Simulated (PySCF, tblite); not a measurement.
# C₅H₁₀N₂O₂: geometry, infrared bands and NMR shifts

Aim: predict the infrared bands and NMR shifts of C₅H₁₀N₂O₂ (`CNC(=O)[C@H](C)C(N)=O`).

Computed with tblite 0.8.0 and PySCF 2.14.0, with density-fitted response routines of our own, on a single molecule in the gas phase. Atoms are numbered from 0 throughout.

### Step 1. The starting structure

19 atoms, charge 0, multiplicity 1; geometry from: force field or distance geometry start.

Bonds of the start (Å): C0–N1 1.45, N1–C2 1.38, C2–O3 1.22, C2–C4 1.53, C4–C5 1.53, C4–C6 1.52, C6–N7 1.36, C6–O8 1.22, C0–H9 1.09, C0–H10 1.09, C0–H11 1.09, N1–H12 1.00, C4–H13 1.09, C5–H14 1.09, C5–H15 1.08, C5–H16 1.09, N7–H17 1.01, N7–H18 1.02.

### Step 2. Geometry optimisation with GFN2-xTB

The job: settings as JSON, then the geometry in Å.

```
{"job": {"kind": "relax", "xc": "GFN2-xTB", "basis": "xTB"}, "charge": 0, "multiplicity": 1}
C      2.930200     0.297100    -0.237500
N      1.489400     0.129500    -0.301800
C      0.730500     0.078400     0.846300
O      1.194700     0.169800     1.966800
C     -0.764500    -0.156500     0.638900
C     -1.022600    -1.625600     0.309800
C     -1.373900     0.704000    -0.460700
N     -2.581100     1.259600    -0.162300
O     -0.854900     0.868200    -1.557900
H      3.133600     1.349700    -0.023200
H      3.344700    -0.325400     0.552200
H      3.341700     0.015900    -1.201700
H      1.018700     0.193400    -1.184000
H     -1.253500     0.086800     1.578700
H     -0.598100    -2.263600     1.090300
H     -0.567500    -1.912200    -0.630800
H     -2.090300    -1.826700     0.246800
H     -3.031500     1.818700    -0.876800
H     -3.055200     1.148200     0.729100
```

Started as:

```sh
$ OMP_NUM_THREADS=1 python probes_run.py task.json out
```

The driver reads the jobs from task.json and runs them one after another.

The log of the run:

```text
step      E/eV     max force
  0    -810.91430    1.831
  1    -810.95781    0.793
  2    -810.97048    0.335
  3    -810.97700    0.361
  4    -810.98177    0.219
  5    -810.98525    0.133
  6    -810.98683    0.103
  7    -810.98878    0.124
  8    -810.99011    0.131
  9    -810.99143    0.125
 10    -810.99270    0.106
 11    -810.99408    0.094
 12    -810.99506    0.063
 13    -810.99578    0.051
 14    -810.99632    0.059
 15    -810.99672    0.059
 16    -810.99704    0.042
 17    -810.99730    0.041
 18    -810.99758    0.043
 19    -810.99792    0.049
 20    -810.99835    0.058
 21    -810.99884    0.052
 22    -810.99941    0.057
 23    -811.00008    0.063
 24    -811.00090    0.074
 25    -811.00181    0.082
 26    -811.00279    0.083
 27    -811.00380    0.078
 28    -811.00472    0.067
 29    -811.00537    0.058
 30    -811.00574    0.048
 31    -811.00601    0.047
 32    -811.00636    0.065
 33    -811.00689    0.071
 34    -811.00766    0.075
 35    -811.00869    0.081
 36    -811.01002    0.091
 37    -811.01165    0.114
 38    -811.01344    0.136
 39    -811.01462    0.174
 40    -811.01536    0.114
 41    -811.01721    0.074
 42    -811.01849    0.098
 43    -811.01993    0.098
 44    -811.02153    0.093
 45    -811.02359    0.097
 46    -811.02516    0.098
 47    -811.01975    0.397
 48    -811.02674    0.067
 49    -811.02746    0.062
 50    -811.02889    0.137
 51    -811.02953    0.051
 52    -811.02990    0.035
 53    -811.03050    0.041
 54    -811.03082    0.043
 55    -811.03122    0.046
 56    -811.03154    0.051
 57    -811.03186    0.036
 58    -811.03209    0.037
 59    -811.03233    0.039
 60    -811.03262    0.044
 61    -811.03301    0.055
 62    -811.03336    0.049
 63    -811.03366    0.058
 64    -811.03392    0.033
 65    -811.03413    0.030
 66    -811.03424    0.029
 67    -811.03441    0.026
 68    -811.03452    0.027
 69    -811.03464    0.030
 70    -811.03478    0.033
 71    -811.03497    0.034
 72    -811.03516    0.038
 73    -811.03535    0.037
 74    -811.03555    0.034
 75    -811.03580    0.034
 76    -811.03608    0.033
 77    -811.03629    0.041
 78    -811.03639    0.025
 79    -811.03646    0.024
 80    -811.03652    0.015
 81    -811.03660    0.011
 82    -811.03664    0.012
 83    -811.03670    0.013
 84    -811.03675    0.016
 85    -811.03682    0.019
 86    -811.03689    0.019
 87    -811.03695    0.018
 88    -811.03701    0.019
 89    -811.03707    0.017
 90    -811.03713    0.014
 91    -811.03717    0.013
 92    -811.03720    0.012
 93    -811.03723    0.012
 94    -811.03727    0.012
 95    -811.03729    0.009
```

Relaxation path: (not every step is listed)

```
step  energy from step 0 (eV)  largest force (eV/Å)
   0                   0.0000                1.8308
   1                  -0.0435                0.7933
   2                  -0.0562                0.3346
   3                  -0.0627                0.3608
   4                  -0.0675                0.2188
   5                  -0.0709                0.1334
   6                  -0.0725                0.1031
   7                  -0.0745                0.1237
   8                  -0.0758                0.1313
  16                  -0.0827                0.0416
  24                  -0.0866                0.0736
  32                  -0.0921                0.0651
  40                  -0.1011                0.1141
  48                  -0.1124                0.0666
  56                  -0.1172                0.0509
  64                  -0.1196                0.0330
  72                  -0.1209                0.0376
  80                  -0.1222                0.0153
  88                  -0.1227                0.0187
  90                  -0.1228                0.0140
  91                  -0.1229                0.0132
  92                  -0.1229                0.0121
  93                  -0.1229                0.0115
  94                  -0.1230                0.0120
  95                  -0.1230                0.0087
```

Close pairs (by a distance rule), those that changed most:

```
  bond  before (Å)  after (Å)  change (Å)
 N1–C2       1.377      1.341      -0.036
 C6–N7       1.362      1.348      -0.014
N1–H12       1.002      1.014      +0.012
N7–H18       1.016      1.004      -0.012
 C2–C4       1.527      1.539      +0.012
 C0–N1       1.452      1.441      -0.011
 C6–O8       1.225      1.217      -0.008
C5–H14       1.094      1.087      -0.007
```

The final coordinates are the input of the step that follows.

### Step 3. Vibrational analysis with GFN2-xTB

The job: settings as JSON, then the geometry in Å.

```
{"job": {"kind": "ir", "xc": "GFN2-xTB", "basis": "xTB"}, "charge": 0, "multiplicity": 1}
C      2.812698     0.368414    -0.227746
N      1.407024     0.049872    -0.236835
C      0.661560     0.051656     0.878321
O      1.087288     0.243144     1.998613
C     -0.822073    -0.272364     0.627308
C     -0.963226    -1.729038     0.171964
C     -1.379249     0.653430    -0.438439
N     -2.410069     1.429568    -0.049702
O     -0.933650     0.693777    -1.569830
H      3.001748     1.321545    -0.725819
H      3.131736     0.435658     0.811325
H      3.379226    -0.415692    -0.732630
H      0.920523     0.058056    -1.126404
H     -1.343339    -0.131522     1.577512
H     -0.473120    -2.390997     0.881580
H     -0.512466    -1.864812    -0.807892
H     -2.015028    -2.001808     0.109374
H     -2.803986     2.078986    -0.711597
H     -2.755399     1.431376     0.893047
```

The log of the run:

```text
mode    cm-1     km/mol
  1      42.6     12.70
  2      71.9     14.51
  3     116.0      5.50
  4     124.9      0.32
  5     179.9      7.02
  6     189.4      1.00
  7     217.5      7.19
  8     241.2      4.78
  9     285.7     19.53
 10     345.2    197.47
 11     368.6     23.84
 12     426.2      7.69
 13     541.5     26.53
 14     586.7     44.36
 15     609.5    102.63
 16     657.7     23.54
 17     680.0      3.07
 18     725.1     31.40
 19     831.9      3.46
 20     887.7     28.49
 21    1001.1     27.33
 22    1022.2     32.97
 23    1080.5      8.95
 24    1099.8      7.27
 25    1106.3     24.26
 26    1119.6     43.78
 27    1139.3     12.33
 28    1209.1      8.56
 29    1239.6     71.55
 30    1266.2     12.98
 31    1330.7    177.96
 32    1394.3      4.39
 33    1403.9      3.16
 34    1435.1    233.48
 35    1456.1     93.07
 36    1464.2     11.64
 37    1484.4      9.37
 38    1488.3     29.56
 39    1492.1     10.54
 40    1733.3    211.64
 41    1760.5    731.52
 42    2969.7     24.66
 43    2970.5     32.55
 44    2989.5     43.43
 45    3026.4     30.95
 46    3032.0      7.23
 47    3042.9     19.88
 48    3048.5     14.67
 49    3350.0     86.85
 50    3461.4     15.85
 51    3541.0     10.00
```

Hardware: 1 thread of Arm Neoverse V1, shared host.

Which atoms move in the most intense modes:

```
cm⁻¹  km/mol                        atoms
 345   197.5  H18 68 %, N7 17 %, H17 11 %
 610   102.6            H12 55 %, C2 11 %
1331   178.0   C6 34 %, H13 23 %, C4 15 %
1435   233.5   N1 30 %, H12 21 %, C2 15 %
1456    93.1  H18 32 %, H17 25 %, N7 20 %
1733   211.6             C6 59 %, O8 29 %
1760   731.5             C2 60 %, O3 27 %
3350    86.8                     H12 93 %
```

### Step 4. Chemical shifts: PBE0/pcSseg-1

Settings changed since step 3:

```diff
@@ -1,2 +1,2 @@
-{"job": {"kind": "ir", "xc": "GFN2-xTB", "basis": "xTB"}, "charge": 0, "multiplicity": 1}
+{"job": {"kind": "nmr", "xc": "PBE0", "basis": "pcSseg-1"}, "charge": 0, "multiplicity": 1}
 C      2.812698     0.368414    -0.227746
```

Method: GIAO PBE0/pcSseg-1 NMR shielding, non-relativistic, gas phase.

The log of the run:

```text
coarse grid: 15928 points
cycle   1  E = -455.6658773443  dE =  1.548e+00  |g| = 1.134e+00  |ddm| = 3.819e+00
cycle   2  E = -454.8355433239  dE =  8.303e-01  |g| = 2.361e+00  |ddm| = 3.158e+00
cycle   3  E = -455.9040466576  dE = -1.069e+00  |g| = 2.413e-01  |ddm| = 2.416e+00
cycle   4  E = -455.9154787779  dE = -1.143e-02  |g| = 9.213e-02  |ddm| = 2.349e-01
cycle   5  E = -455.9170493537  dE = -1.571e-03  |g| = 2.870e-02  |ddm| = 7.123e-02
cycle   6  E = -455.9172145214  dE = -1.652e-04  |g| = 9.053e-03  |ddm| = 2.829e-02
cycle   7  E = -455.9172276399  dE = -1.312e-05  |g| = 3.823e-03  |ddm| = 8.486e-03
cycle   8  E = -455.9172304043  dE = -2.764e-06  |g| = 7.716e-04  |ddm| = 3.210e-03
final grid: 154160 points
cycle   9  E = -455.9868014479  dE = -2.479e-05  |g| = 1.593e-02  |ddm| = 3.479e-02
cycle  10  E = -455.9866691191  dE =  1.323e-04  |g| = 3.095e-02  |ddm| = 3.321e-02
cycle  11  E = -455.9868500674  dE = -1.809e-04  |g| = 2.429e-03  |ddm| = 2.338e-02
cycle  12  E = -455.9868512977  dE = -1.230e-06  |g| = 2.575e-04  |ddm| = 1.767e-03
cycle  13  E = -455.9868513025  dE = -4.812e-09  |g| = 2.296e-04  |ddm| = 3.711e-04
cycle  14  E = -455.9868513122  dE = -9.744e-09  |g| = 5.617e-05  |ddm| = 2.051e-04
cycle  15  E = -455.9868513128  dE = -5.989e-10  |g| = 1.535e-05  |ddm| = 5.965e-05
converged SCF energy = -455.9868513128

GIAO shielding tensors (ppm)
atom      isotropic    diamagn.    paramagn.     s11        s22        s33       span
  0 C      160.827     242.219     -81.392    132.328    162.585    187.568     55.240
  1 N      149.304     331.555    -182.251     57.953    187.137    202.822    144.870
  2 C       15.840     248.199    -232.359    -70.933     27.463     90.991    161.924
  3 O      -62.665     400.763    -463.427   -354.655   -160.749    327.410    682.066
  4 C      133.588     252.303    -118.715    117.968    134.425    148.370     30.402
  5 C      164.221     246.510     -82.289    150.586    157.095    184.981     34.395
  6 C        8.527     249.556    -241.030    -79.237      6.249     98.568    177.806
  7 N      147.635     322.633    -174.997     54.815    144.592    243.499    188.684
  8 O      -48.053     405.060    -453.113   -319.561   -172.755    348.157    667.719
  9 H       29.322      27.852       1.470     23.665     27.608     36.692     13.028
 10 H       27.574      28.533      -0.959     23.013     27.655     32.055      9.042
 11 H       29.262      27.418       1.844     23.730     27.577     36.479     12.749
 12 H       24.595      36.623     -12.028     15.528     26.549     31.707     16.179
 13 H       29.101      35.319      -6.218     26.518     28.719     32.066      5.548
 14 H       30.230      29.873       0.358     26.546     28.055     36.090      9.544
 15 H       29.982      30.743      -0.760     26.226     29.883     33.838      7.612
 16 H       30.420      29.255       1.165     26.197     28.017     37.046     10.849
 17 H       27.054      30.173      -3.120     22.577     22.862     35.723     13.146
 18 H       26.600      32.681      -6.081     21.830     25.754     32.215     10.385
```

Run time: 62 s. Hardware: 1 thread of Arm Neoverse V1, shared host; peak memory 0.9 GiB.

Shifts follow as δ = σ(reference) − σ, with reference shieldings (ppm) from runs at the same level and on the same kind of geometry: 1H TMS 31.72, 13C TMS 186.9, 15N NH3 267.7, 17O H2O 336.1. The references are single molecules in the gas phase, so shifts against H2O, NH3 or PH3 are not on the usual liquid scales. Atoms listed in one row are averaged.

```
        atoms                              environment  σ (ppm)  δ (ppm)  δ scaled to CDCl3
           C6                    amide carbonyl carbon      8.5    178.4              172.2
           C2                    amide carbonyl carbon     15.8    171.1              165.1
           C4                   sp3 CH α to a carbonyl    133.6     53.3               50.1
           C0                methyl carbon bonded to N    160.8     26.1               23.6
           C5                            methyl carbon    164.2     22.7               20.2
          H12       hydrogen on an amide-type nitrogen    24.59     7.12                  –
          H18       hydrogen on an amide-type nitrogen    26.60     5.12                  –
          H17       hydrogen on an amide-type nitrogen    27.05     4.66                  –
 H9, H10, H11  hydrogen on a methyl carbon bonded to N    28.72     3.00               2.93
          H13    hydrogen on an sp3 CH α to a carbonyl    29.10     2.62               2.57
H14, H15, H16              hydrogen on a methyl carbon    30.21     1.51               1.53
           N7                      amide-type nitrogen    147.6    120.1                  –
           N1                      amide-type nitrogen    149.3    118.4                  –
           O3               amide-type carbonyl oxygen    -62.7    398.7                  –
           O8               amide-type carbonyl oxygen    -48.1    384.1                  –
```

The scaled column applies a straight-line fit of computed shieldings to shifts measured in CDCl3 (root-mean-square error 0.16 ppm for H, 1.9 ppm for C).

The run also stored atomic charges by several schemes (e):

```
atoms  Mulliken    IAO  Hirshfeld  ESP fit
   C0     -0.09  -0.32      -0.06    -0.22
   N1     -0.51  -0.34      -0.10    -0.30
   C2      0.48   0.43       0.17     0.43
   O3     -0.44  -0.52      -0.30    -0.53
   C4     -0.40  -0.20      -0.04    -0.01
   C5     -0.18  -0.41      -0.11    -0.30
   C6      0.48   0.44       0.18     0.68
   N7     -0.39  -0.49      -0.16    -0.94
   O8     -0.46  -0.51      -0.28    -0.57
```

Mayer bond orders: C0–N1 0.95, N1–C2 1.18, C2–O3 1.91, C2–C4 0.94, C4–C5 1.00, C4–C6 0.90, C6–N7 1.22, C6–O8 1.85.

The fields below are evaluated on a grid from the run's orbitals.

Frontier orbitals at PBE0/pcSseg-1, with the share of their density that lies nearest to each atom:

```
orbital  energy (eV)                    lies on
   HOMO        -7.07           O3 46 %; N1 25 %
   LUMO         0.17  C6 33 %; O8 17 %; C2 12 %
```

ELF in a plane through or near 7 of the atoms.

Ten even steps from ' ' (0.00) to '@' (1.00):
```
                                                        
                                                        
                                                        
                          --++==..                      
                        ::##@@%%==::**##==              
                        ..**%%%%**##@@@@@@              
                          --**--::@@@@@@@@..            
        ..====    --++::  ..====--**####==              
      ..**@@@@::  **%%**..  --####--..                  
      ::%%@@@@##==##%%##--  ::==**++..                  
        ==##%%--++%%::==++    ++**==++==++**--          
          --##****++####==  ..++..--%%%%%%##==..        
        ..##@@@@%%..--==..  ::++++++##++%%**::          
        --@@@@@@@@          ......::++%%@@%%--          
          ++@@@@##                  ==@@@@@@==          
            ..::                    ::##@@%%..          
                                                        
                                                        
                                                        
                                                        
```
The map spans 12.0 Å across and 10.2 Å up, centred on the molecule. Atoms in the plane (x, y in Å): C0 (-2.8, -0.5), N1 (-1.4, -0.1), C5 (0.9, 1.7), C6 (1.4, -0.7), H9 (-3.0, -1.5), H16 (2.0, 2.0), H17 (2.8, -2.2).

On the surface of density 0.002 e/bohr³ the electrostatic potential runs from -2.01 V near O3 to 2.16 V near H18.

### Step 5. Summary of results

```
                                 quantity                                   value
strongest single infrared mode (GFN2-xTB)                   1760 cm⁻¹, 732 km/mol
             zero-point energy (GFN2-xTB)                           96.2 kcal/mol
   13C shifts against TMS (PBE0/pcSseg-1)      178.4, 171.1, 53.3, 26.1, 22.7 ppm
    1H shifts against TMS (PBE0/pcSseg-1)  7.12, 5.12, 4.66, 3.00, 2.62, 1.51 ppm
   15N shifts against NH3 (PBE0/pcSseg-1)                        120.1, 118.4 ppm
   17O shifts against H2O (PBE0/pcSseg-1)                        398.7, 384.1 ppm
    surface potential, least and greatest                      -2.01 V and 2.16 V
```

**Reading.** Over 95 steps the energy fell by 0.123 eV; of the bonded pairs, N1–C2 changed most, 1.377 to 1.341 Å. No mode is imaginary among the 51: a minimum at this level. The strongest single mode, at 1760 cm⁻¹, moves mainly C2. Unscaled tight-binding wavenumbers are off by several per cent, some by more. Its intensities can rank the bands wrongly.
